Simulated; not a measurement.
# IrPt3: a trial structure relaxed

The task: take a trial cell of IrPt3 to zero force and stress.

Computed with an electronic-structure code (DFT PBE, scalar-relativistic, plane waves, PAW, unless a step's input says otherwise).

### 1 The starting structure

Symmetry: Cmmm, No. 65, orthorhombic system. Conventional cell: a = 5.837 Å, b = 7.145 Å, c = 3.539 Å, α = 90.00°, β = 90.00°, γ = 90.00°. Ir (site symmetry mmm) has 8 Pt at 2.91 Å in its first shell of neighbours. Pt (site symmetry 2/m) has 4 Pt at 2.31 to 2.92 Å and 4 Ir at 2.91 Å in its first shell of neighbours. Pt (site symmetry mmm) has 4 Pt at 2.31 Å in its first shell of neighbours.

Structure file:

```
CELL_PARAMETERS angstrom
2.91833 -3.57265 0.00000
2.91833 3.57265 0.00000
0.00000 0.00000 3.53888
ATOMIC_POSITIONS crystal
Ir 0.50000 0.50000 0.00000
Pt 0.00000 0.50000 0.50000
Pt 0.50000 0.00000 0.50000
Pt 0.00000 0.00000 0.50000
```

The cell is invented: random cell by space group and Wyckoff sites (Cmmm, No. 65). Its size is a rough estimate.

### 2 The guess as it stands, on a coarse mesh

Input file input.yaml:

```yaml
crystal:
  lattice:
    - [2.9183278, -3.57264621, 0.0]
    - [2.9183278, 3.57264621, 0.0]
    - [0.0, 0.0, 3.53888433]
  atoms:
    - { symbol: Ir, position: [0.5, 0.5, 0.0] }
    - { symbol: Pt, position: [0.0, 0.5, 0.5] }
    - { symbol: Pt, position: [0.5, 0.0, 0.5] }
    - { symbol: Pt, position: [0.0, 0.0, 0.5] }
basis:
  ecutwfc: 420
kpoints:
  mp_grid: { grid: [4, 4, 6] }
hamiltonian:
  xc: pbe
scf:
  occupations: { method: gaussian, width: 0.1 }
  lower_state_search: "off"
output:
  forces: true
  stress: true
  eigenvalues: true
```

Launch:

```sh
dft run input.yaml --threads 1 --pin off --max-ram 2560MiB --backend cpu --events-out ev --progress --plain --runs-dir out
```

Standard output, shortened:

```text
Warning: RAYON_NUM_THREADS=1 ignored (pool sized by the plan → 1); use --threads N
[...]
Pseudopotentials: kind: paw
Pseudopotential: Ir, paw, valence charge 17, recommended cutoff 420 eV (normal), Ir.paw
Pseudopotential: Pt, paw, valence charge 18, recommended cutoff 420 eV (normal), Pt.paw
Functional definition: PBE
[...]
Crystal: 4 atoms, lattice volume = 73.794 Å³
Basis set: ecut = 420 eV, 1449 PW (Γ), exchange–correlation on 64×64×48 points (8 copies of the dense FFT grid, shifted against one another)
Bands: 43, of which v1, the nominal top of the filled ones, is band 36 counted from 1 (35 counted from 0)
Symmetry: 8 space group operations
Space group: Cmmm (ITA 65), of the structure as read, at distance tolerance 4.2e-5 Å
[...]
SCF converged after 8 iterations
Free energy (F): -49498.485491 eV
[...]
E sigma→0 (E₀):  -49498.469884 eV
Entropy (-TS):   -0.031214 eV (-7.804 meV/atom)
Fermi energy:    18.013291 eV
[...]
--- Forces (eV/Å), atoms counted from 1 ---
  atom   1  Ir     0.00000000     0.00000000    -0.00000000
  atom   2  Pt     0.00000000     0.00000000    -0.00000000
  atom   3  Pt     0.00000000     0.00000000    -0.00000000
  atom   4  Pt     0.00000000     0.00000000     0.00000000
[...]
--- Stress (GPa, compression-positive) ---
       21.570867      -0.000000      -0.000000
       -0.000000      38.425162       0.000000
       -0.000000       0.000000     -18.148683
  P = ⅓ Tr σ = 13.9491 GPa (139.491 kbar)
--- Band table (eV; the first three rows and the last of 28) ---
[...]
```

Wall time 4.2 s (1 thread of Arm Neoverse V1, shared host); peak memory 0.36 GiB.

From the probe: pressure 13.9 GPa, largest force 0.00 eV/Å, gap on this mesh none (metal). A guess like this is first relaxed loosely on the coarse mesh.

[end of part 1 of 4]
